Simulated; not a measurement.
**CH5AlO2: vertical energies of changing the electron count from a Python script**

What does it cost to change the electron count of CH5AlO2? The task is vertical energies of changing the electron count, for CH5AlO2. SMILES: [CH3][Al]([OH])[OH].

All numbers are computed with the Python package of the program. Level of theory: CAM-B3LYP/def2-SVP.

**1. Starting point**

Bond lengths: C1–Al2 1.956 Å, Al2–O3 1.818 Å, Al2–O4 1.786 Å, C1–H5 1.142 Å, C1–H6 1.179 Å, C1–H7 1.104 Å, O3–H8 1.057 Å, O4–H9 0.989 Å. Angles: C1–Al2–O3 118.6°, C1–Al2–O4 121.5°, O3–Al2–O4 119.9°, Al2–C1–H5 111.0°, Al2–C1–H6 109.5°, Al2–C1–H7 113.2°, H5–C1–H6 104.8°, H5–C1–H7 110.6°, H6–C1–H7 107.4°, Al2–O3–H8 103.9°, Al2–O4–H9 111.2°.

The script holds or builds the structure itself.

**2. Script**

ip_ch5alo2.py

```python
# -*- coding: utf-8 -*-
'''Vertical ionisation energy of CH5AlO2.'''

import dft


def energy_of(molecule, charge=0, unpaired=0):
    calc = molecule.calculation().basis(gaussian='def2-SVP').functional('cam_b3lyp')
    if charge:
        calc = calc.charge(charge)
    if unpaired:
        calc = calc.spin('collinear', total=unpaired)
    report = calc.run(threads=1).report
    if report['published_state_doubts']:
        print('  doubts:', report['published_state_doubts'])
    return report['free_energy_ev']

geometry_ang = [
    ('C', [0.016, 0.9963, -0.9696]),
    ('Al', [-0.2301, -0.5354, 0.2213]),
    ('O', [0.6863, -2.0659, -0.1303]),
    ('O', [-1.268, -0.4328, 1.6717]),
    ('H', [-0.3391, 0.7532, -2.0269]),
    ('H', [-0.6749, 1.8838, -0.6159]),
    ('H', [1.0535, 1.3729, -0.9859]),
    ('H', [1.6082, -1.9297, 0.3691]),
    ('H', [-0.7633, -0.0886, 2.4494]),
]
mol = dft.Crystal.molecule()
for symbol, xyz in geometry_ang:
    mol = mol.atom(symbol, xyz)

# delta-SCF style differences, no relaxation
parent = energy_of(mol, 0, 0)
cation = energy_of(mol, 1, 1)
print(f'E(N)   = {parent:.5f} eV')
print(f'E(N-1) = {cation:.5f} eV  (1 unpaired)')
print(f'vertical ionisation energy {cation - parent:.3f} eV')
```

**3. The calls as engine input**

The package turns the script's settings into the engine's input (first run):

```yaml
crystal:
  periodic: [false, false, false]
  atoms:
    - { symbol: C, position_ang: [0.016, 0.9963, -0.9696] }
    - { symbol: Al, position_ang: [-0.2301, -0.5354, 0.2213] }
    - { symbol: O, position_ang: [0.6863, -2.0659, -0.1303] }
    - { symbol: O, position_ang: [-1.268, -0.4328, 1.6717] }
    - { symbol: H, position_ang: [-0.3391, 0.7532, -2.0269] }
    - { symbol: H, position_ang: [-0.6749, 1.8838, -0.6159] }
    - { symbol: H, position_ang: [1.0535, 1.3729, -0.9859] }
    - { symbol: H, position_ang: [1.6082, -1.9297, 0.3691] }
    - { symbol: H, position_ang: [-0.7633, -0.0886, 2.4494] }
basis:
  gaussian:
    orbitals: def2-SVP
hamiltonian:
  xc: cam_b3lyp
```

**4. The run**

Launch:

```console
$ python ip_ch5alo2.py
```

Output:

```text
E(N)   = -11803.76327 eV
E(N-1) = -11793.34406 eV  (1 unpaired)
vertical ionisation energy 10.419 eV
```

Wall time 12 s (1 thread of Arm Neoverse V2, shared host); peak memory 0.28 GiB.

**5. What changed from run to run**

The engine's inputs for the other runs:

Run 2, against run 1:

```diff
@@ -17,0 +18,4 @@
+magnetization:
+  spin_polarized: true
+  initial_magnetization: 1.0
+total_charge: 1.0
```

**6. The engine's runs**

One row for each of the 2 runs:

```csv
run,system,unpaired or total moment,energy (eV),<S²>,SCF cycles,CPU time (s)
1,CH5AlO2,not set,-11803.7633,0.00,16,1.9
2,"CH5AlO2, charge +1",1,-11793.3441,0.77,60,9.4
```

Totals carry meaning only in balanced differences at one level of theory.

**7. Results**

```
                  quantity      value
vertical ionisation energy  10.419 eV
             runs compared          2
```

The ionisation energy is a difference of two total energies at the neutral geometry. At this unrelaxed geometry removing an electron costs 10.42 eV. The geometry is a force-field or estimated start, not a minimum of this method, and the basis set is short of its limit. All parts are taken at fixed geometry, without zero-point energy. At an unrelaxed start these energies can be a whole eV from those at the minimum, and a small affinity can change sign.
